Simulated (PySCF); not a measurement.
# C5H8OSi: runs on many settings, part 2 of 2

PySCF 2.14.0. Atoms count from 0. The steps go on from the part before.

## (4) Nuclear shieldings: PBE0/6-31++G**

The job: settings as JSON, then the geometry in Å.

```
{"job": {"kind": "nmr", "xc": "PBE0", "basis": "6-31++G**", "pop": false}, "charge": 0, "multiplicity": 1}
C      3.351024    -1.087859    -0.006689
C      2.158130    -1.052351    -0.148910
Si     0.321743    -1.022613    -0.385591
C     -0.564147    -0.211522     1.098514
C     -1.544738     0.719509     0.385818
C     -0.850044     1.198229    -0.890429
O     -0.141384     0.124330    -1.460554
H      4.395837    -1.114172     0.117459
H     -0.191914    -2.310159    -0.839634
H      0.136105     0.367476     1.702103
H     -1.082018    -0.892282     1.768818
H     -2.437240     0.156941     0.104012
H     -1.850579     1.566670     1.000934
H     -0.141614     2.002735    -0.660830
H     -1.563574     1.563056    -1.634280
```

Method: GIAO PBE0/6-31++G** NMR shielding, non-relativistic, gas phase.

Output:

```text
coarse grid: 13104 points
cycle   1  E = -559.5496091598  dE =  9.381e-01  |g| = 7.072e-01  |ddm| = 6.900e+00
cycle   2  E = -559.4278662979  dE =  1.217e-01  |g| = 1.056e+00  |ddm| = 8.242e+00
cycle   3  E = -559.6551349236  dE = -2.273e-01  |g| = 1.415e-01  |ddm| = 6.149e+00
cycle   4  E = -559.6592857088  dE = -4.151e-03  |g| = 4.808e-02  |ddm| = 7.616e-01
cycle   5  E = -559.6596590912  dE = -3.734e-04  |g| = 3.131e-02  |ddm| = 1.383e-01
cycle   6  E = -559.6599057029  dE = -2.466e-04  |g| = 5.386e-03  |ddm| = 8.304e-02
cycle   7  E = -559.6599123304  dE = -6.628e-06  |g| = 1.314e-03  |ddm| = 2.832e-02
final grid: 122152 points
cycle   8  E = -559.5931907251  dE = -2.253e-05  |g| = 1.032e-02  |ddm| = 2.078e-01
cycle   9  E = -559.5931681410  dE =  2.258e-05  |g| = 1.472e-02  |ddm| = 4.991e-02
cycle  10  E = -559.5932154058  dE = -4.726e-05  |g| = 1.496e-03  |ddm| = 3.397e-02
cycle  11  E = -559.5932158858  dE = -4.800e-07  |g| = 3.004e-04  |ddm| = 4.625e-03
cycle  12  E = -559.5932158996  dE = -1.387e-08  |g| = 1.949e-04  |ddm| = 1.835e-03
cycle  13  E = -559.5932159091  dE = -9.473e-09  |g| = 4.142e-05  |ddm| = 4.872e-04
cycle  14  E = -559.5932159095  dE = -4.006e-10  |g| = 1.167e-05  |ddm| = 2.275e-04
converged SCF energy = -559.5932159095

GIAO shielding tensors (ppm)
atom      isotropic    diamagn.    paramagn.     s11        s22        s33       span
  0 C      107.504     273.612    -166.108     35.553     38.017    248.943    213.390
  1 C      115.997     256.203    -140.206     28.748     30.062    289.182    260.434
  2 Si     415.525     882.491    -466.966    355.683    417.602    473.291    117.608
  3 C      182.722     254.776     -72.054    167.853    183.139    197.176     29.324
  4 C      169.048     248.776     -79.728    149.360    173.833    183.951     34.591
  5 C      130.013     242.379    -112.365     92.782    124.606    172.652     79.871
  6 O      293.535     391.478     -97.943    249.004    287.493    344.108     95.103
  7 H       29.767      32.147      -2.379     24.650     24.858     39.794     15.143
  8 H       26.666      25.989       0.677     22.924     24.426     32.647      9.724
  9 H       30.717      32.359      -1.642     25.998     28.745     37.408     11.409
 10 H       30.688      31.920      -1.232     25.932     28.382     37.751     11.819
 11 H       30.068      30.614      -0.546     24.888     28.086     37.229     12.341
 12 H       29.835      29.960      -0.124     25.155     27.502     36.849     11.695
 13 H       27.847      29.788      -1.941     22.754     26.692     34.096     11.342
 14 H       27.453      29.296      -1.844     22.533     26.542     33.282     10.749
```

Wall time 21 s (1 thread of Intel Xeon Platinum 8488C, shared host); peak memory 0.87 GiB.

The references, computed at this level on geometries of the same kind, shield at (ppm): 1H TMS 31.85, 13C TMS 198.5, 29Si TMS 407.9, 17O H2O 338.1. Their shielding less the atom's gives the shift. The references are single molecules in the gas phase, so shifts against H2O, NH3, PH3, H3PO4 or CFCl3 are not on the usual liquid scales and can be off by tens of ppm.

```tsv
atoms	environment	σ (ppm)	δ (ppm)
C0	terminal alkyne carbon	107.5	91.0
C1	alkyne carbon	116.0	82.5
C5	sp3 CH2 bonded to O	130.0	68.5
C4	sp3 CH2 in a ring	169.0	29.4
C3	sp3 CH2 bonded to Si	182.7	15.7
H8	hydrogen on a silicon bonded to 2 C, O, in a 5-membered ring	26.67	5.19
H14	hydrogen on an sp3 CH2 bonded to O	27.45	4.40
H13	hydrogen on an sp3 CH2 bonded to O	27.85	4.00
H7	hydrogen on a terminal alkyne carbon	29.77	2.08
H12	hydrogen on an sp3 CH2 in a ring	29.84	2.02
H11	hydrogen on an sp3 CH2 in a ring	30.07	1.78
H10	hydrogen on an sp3 CH2 bonded to Si	30.69	1.16
H9	hydrogen on an sp3 CH2 bonded to Si	30.72	1.13
Si2	silicon bonded to 2 C, O, H, in a 5-membered ring	415.5	-7.7
O6	oxygen bonded to C, Si, in a 5-membered ring	293.5	44.5
```

Ring of atoms Si2, C3, C4, C5, O6: NICS(0) -6.0, NICS(1) -3.2, NICS(1)zz -4.0 ppm (means of both faces). The ring holds saturated atoms, so no π current runs round it: these values come from its σ bonds, any local π bonds and neighbouring rings, and say nothing of aromaticity.

## (5) Nuclear shieldings: B97-D/pcSseg-1 in acetone

Same as in step 4 but for these lines:

```diff
@@ -1,2 +1,2 @@
-{"job": {"kind": "nmr", "xc": "PBE0", "basis": "6-31++G**", "pop": false}, "charge": 0, "multiplicity": 1}
+{"job": {"kind": "nmr", "xc": "B97-D", "basis": "pcSseg-1", "solvent": "acetone", "pop": true, "scf": {"conv": 1e-08}}, "charge": 0, "multiplicity": 1}
 C      3.351024    -1.087859    -0.006689
```

With the program's defaults for keys left out, this is: GIAO B97-D/pcSseg-1 NMR shielding, non-relativistic, IEF-PCM acetone.

Output:

```text
final grid: 122152 points
cycle   1  E = -559.6119849178  dE =  7.757e-01  |g| = 9.229e-01  |ddm| = 3.678e+00
cycle   2  E = -559.1828882755  dE =  4.291e-01  |g| = 1.703e+00  |ddm| = 2.871e+00
cycle   3  E = -559.7768611797  dE = -5.940e-01  |g| = 2.601e-01  |ddm| = 2.339e+00
cycle   4  E = -559.7908057241  dE = -1.394e-02  |g| = 7.608e-02  |ddm| = 2.997e-01
cycle   5  E = -559.7917190776  dE = -9.134e-04  |g| = 4.637e-02  |ddm| = 8.863e-02
cycle   6  E = -559.7921888227  dE = -4.697e-04  |g| = 1.928e-02  |ddm| = 4.171e-02
cycle   7  E = -559.7922788745  dE = -9.005e-05  |g| = 5.102e-03  |ddm| = 1.557e-02
cycle   8  E = -559.7922855054  dE = -6.631e-06  |g| = 8.785e-04  |ddm| = 5.530e-03
cycle   9  E = -559.7922857134  dE = -2.080e-07  |g| = 1.198e-04  |ddm| = 1.076e-03
cycle  10  E = -559.7922857162  dE = -2.756e-09  |g| = 6.052e-05  |ddm| = 1.501e-04
converged SCF energy = -559.7922857162

GIAO shielding tensors (ppm)
atom      isotropic    diamagn.    paramagn.     s11        s22        s33       span
  0 C       85.957     257.884    -171.927      4.404      7.507    245.960    241.556
  1 C       98.547     257.598    -159.051      3.974      4.863    286.805    282.831
  2 Si     363.220     881.657    -518.437    299.440    365.807    424.414    124.974
  3 C      164.598     253.455     -88.858    147.916    165.032    180.844     32.928
  4 C      150.122     250.324    -100.202    129.815    155.482    165.069     35.254
  5 C      107.447     244.162    -136.715     66.208    102.011    154.123     87.915
  6 O      282.476     397.981    -115.506    229.348    283.785    334.295    104.947
  7 H       29.502      33.298      -3.796     24.465     24.612     39.429     14.964
  8 H       26.791      28.906      -2.115     23.009     24.626     32.739      9.731
  9 H       30.625      32.312      -1.687     26.214     28.892     36.770     10.557
 10 H       30.515      30.385       0.129     26.199     28.297     37.047     10.848
 11 H       29.992      30.418      -0.426     25.206     27.978     36.790     11.584
 12 H       29.650      29.576       0.074     25.393     27.231     36.326     10.933
 13 H       27.675      30.346      -2.671     22.597     26.527     33.900     11.302
 14 H       27.259      28.030      -0.772     22.400     26.476     32.900     10.500
```

It took 19 s on 1 thread of Intel Xeon Platinum 8488C, shared host; peak memory 0.91 GiB.

This run: δ C0 96.7, C1 84.1, C5 75.2, C4 32.5, H8 5.04, H14 4.57 ppm.

## (6) Excited states and response: PBE0/def2-SVPD

Same as in step 5 but for these lines:

```diff
@@ -1,2 +1,2 @@
-{"job": {"kind": "nmr", "xc": "B97-D", "basis": "pcSseg-1", "solvent": "acetone", "pop": true, "scf": {"conv": 1e-08}}, "charge": 0, "multiplicity": 1}
+{"job": {"kind": "uv", "xc": "PBE0", "basis": "def2-SVPD", "nstates": 25, "ntriplets": 2, "tda": true, "scf": {"aux": "def2-qzvpp-jkfit", "conv": 1e-11}}, "charge": 0, "multiplicity": 1}
 C      3.351024    -1.087859    -0.006689
```

Level: TDA PBE0/def2-SVPD, vertical, gas phase, core orbitals frozen in the response.

Output:

```text
final grid: 122152 points
cycle   1  E = -559.2151775815  dE =  8.785e-01  |g| = 7.028e-01  |ddm| = 8.736e+00
cycle   2  E = -559.0897579416  dE =  1.254e-01  |g| = 1.063e+00  |ddm| = 2.434e+00
cycle   3  E = -559.3170205002  dE = -2.273e-01  |g| = 1.391e-01  |ddm| = 1.238e+00
cycle   4  E = -559.3209657731  dE = -3.945e-03  |g| = 5.052e-02  |ddm| = 2.680e-01
cycle   5  E = -559.3213870044  dE = -4.212e-04  |g| = 3.220e-02  |ddm| = 1.014e-01
cycle   6  E = -559.3216472116  dE = -2.602e-04  |g| = 5.258e-03  |ddm| = 4.207e-02
cycle   7  E = -559.3216535498  dE = -6.338e-06  |g| = 1.302e-03  |ddm| = 1.048e-02
cycle   8  E = -559.3216540223  dE = -4.724e-07  |g| = 1.915e-04  |ddm| = 2.364e-03
cycle   9  E = -559.3216540325  dE = -1.020e-08  |g| = 5.254e-05  |ddm| = 6.100e-04
cycle  10  E = -559.3216540332  dE = -7.025e-10  |g| = 1.118e-05  |ddm| = 1.444e-04
cycle  11  E = -559.3216540332  dE = -1.978e-11  |g| = 3.684e-06  |ddm| = 2.283e-05
cycle  12  E = -559.3216540332  dE = -5.684e-12  |g| = 2.192e-06  |ddm| = 1.015e-05
converged SCF energy = -559.3216540332

Static polarisability (au): isotropic 82.034, principal 69.756 71.725 104.619

Singlet excitations
state   eV       nm        f      main configurations
  1   5.9653    207.8   0.00650   H->L 0.46, H-1->L 0.37
  2   6.2924    197.0   0.00391   H-1->L 0.26, H-2->L 0.20, H->L 0.19
  3   6.4235    193.0   0.01222   H-2->L+1 0.39, H->L+1 0.35, H->L 0.10
  4   6.6028    187.8   0.00412   H-2->L 0.34, H-1->L 0.27, H->L 0.17
  5   7.0511    175.8   0.01428   H->L+1 0.36, H-2->L+1 0.34, H-1->L+1 0.19
  6   7.2132    171.9   0.04410   H-3->L 0.74, H-2->L 0.08
  7   7.5610    164.0   0.04231   H->L+2 0.47, H-3->L+1 0.19, H-1->L+1 0.16
  8   7.6649    161.8   0.02727   H->L+2 0.39, H-4->L 0.26, H-3->L+1 0.18
  9   7.7456    160.1   0.07458   H-4->L 0.61, H-3->L+1 0.18
 10   7.9431    156.1   0.02117   H-1->L+2 0.58, H->L+3 0.15, H-3->L+1 0.12
 11   8.0678    153.7   0.01511   H->L+3 0.64
 12   8.1680    151.8   0.06564   H-4->L+1 0.55, H-1->L+2 0.13
 13   8.1865    151.4   0.02959   H-2->L+2 0.58, H-1->L+3 0.14, H-2->L+3 0.08
 14   8.3049    149.3   0.02595   H-5->L 0.85
 15   8.3129    149.1   0.01216   H->L+4 0.79
 16   8.4178    147.3   0.00429   H->L+5 0.73
 17   8.4642    146.5   0.02091   H-1->L+3 0.58, H-2->L+2 0.10
 18   8.5583    144.9   0.02820   H-2->L+3 0.32, H-3->L+2 0.30, H->L+6 0.09
 19   8.6426    143.5   0.00496   H->L+6 0.39, H-5->L+1 0.20
 20   8.6507    143.3   0.20202   H->L+7 0.28, H-1->L+5 0.10
 21   8.7115    142.3   0.01404   H-2->L+3 0.39, H-3->L+2 0.18
 22   8.7175    142.2   0.02177   H-1->L+4 0.49, H-3->L+2 0.12
 23   8.7711    141.4   0.02810   H-5->L+1 0.46, H-1->L+4 0.21, H->L+6 0.08
 24   8.8312    140.4   0.04518   H-1->L+5 0.26, H-2->L+4 0.17, H->L+7 0.09
 25   8.8921    139.4   0.04543   H-4->L+2 0.56

Triplet excitations (Tamm-Dancoff, eV): 4.9352 5.3792
```

Run time: 33 s. Hardware: 1 thread of Intel Xeon Platinum 8488C, shared host; peak memory 0.93 GiB.

Key values: HOMO -7.86 eV, LUMO -0.32 eV; lowest singlet 5.97 eV.

## (7) Side by side: electronic excitations

Excitations and ground-state properties, with basis size and wall time:

```tsv
run	lowest singlet (eV)	brightest (eV)	f	gap (eV)	α (Å³)	μ (D)	functions	time
KT3/def2-SVPD	5.46	5.46	0.019	5.37	12.53	1.52	211	36 s
PBE0/def2-SVPD	5.97	8.65	0.202	7.54	12.16	1.59	211	33 s
```

## (8) Comparing the runs: NMR shifts

Shifts (ppm) of some atoms, chosen among heavy atoms and hydrogens apart, with basis size and wall time:

```tsv
run	C0	C5	C4	C3	H14	H7	Si2	functions	time
PBE0/6-31++G**	91.0	68.5	29.4	15.7	4.40	2.08	-7.7	178	21 s
B97-D/pcSseg-1 in acetone	96.7	75.2	32.5	18.0	4.57	2.33	-20.3	166	19 s
```

## (9) What came out

What follows sums up all 2 parts.

| quantity | value |
| --- | --- |
| largest coupling of the table (BHandHLYP/6-311G**) | 1J(C,H) C0–H7, 252.8 Hz |
| lowest singlet (KT3/def2-SVPD) | 5.46 eV (227 nm), f = 0.019 |
| lowest triplet | 4.82 eV |
| 13C shifts against TMS (PBE0/6-31++G**) | 91.0, 82.5, 68.5, 29.4, 15.7 ppm |
| 1H shifts against TMS (PBE0/6-31++G**) | 5.19, 4.40, 4.00, 2.08, 2.02, 1.78, 1.16, 1.13 ppm |
| 29Si shifts against TMS (PBE0/6-31++G**) | -7.7 ppm |
| 17O shifts against H2O (PBE0/6-31++G**) | 44.5 ppm |
| range of the lowest singlet | 5.46 to 5.97 eV |
| range of the shift of Si2 | -20.3 to -7.7 ppm |

What this shows: Single values in the summary come from the first sound run of each kind (BHandHLYP/6-311G**; KT3/def2-SVPD; PBE0/6-31++G**), which need not be the best level. Of the pairs tabulated at BHandHLYP/6-311G**, C0–H7 couples most strongly (252.8 Hz; Fermi contact 254.6 Hz). Couplings across rotatable bonds belong to this one conformer; where others are populated, the observed values are averages. The first singlet state (HOMO→LUMO 0.94) lies at 5.46 eV and is weak. The lowest triplet lies 0.64 eV below the lowest singlet (triplets in Tamm-Dancoff, singlets in full TDDFT). At PBE0/6-31++G**: The largest span, 260 ppm, is at C1, where the paramagnetic term is -140 ppm. The lowest singlet runs from 5.46 eV (KT3/def2-SVPD) to 5.97 eV (PBE0/def2-SVPD), while the orbital gap spans 5.37 to 7.54 eV: the excitation energy moves far less from run to run than the orbital gap does. Some runs use the Tamm-Dancoff approximation and others full TDDFT, which shifts states apart from functional and basis. The lowest state need not be the same one in every run. The runs solved for a few states only, so the brightest column depends on that window. Among the atoms with a shift in every run: Across the 2 runs the shift of Si2 moves most, between -20.3 (B97-D/pcSseg-1 in acetone) and -7.7 ppm (PBE0/6-31++G**). Each shift counts from a reference computed in the same medium, and that reference moves with the solvent too, so shifts and shieldings show the solvent's effect differently. Couplings from bases without tight functions are rough.
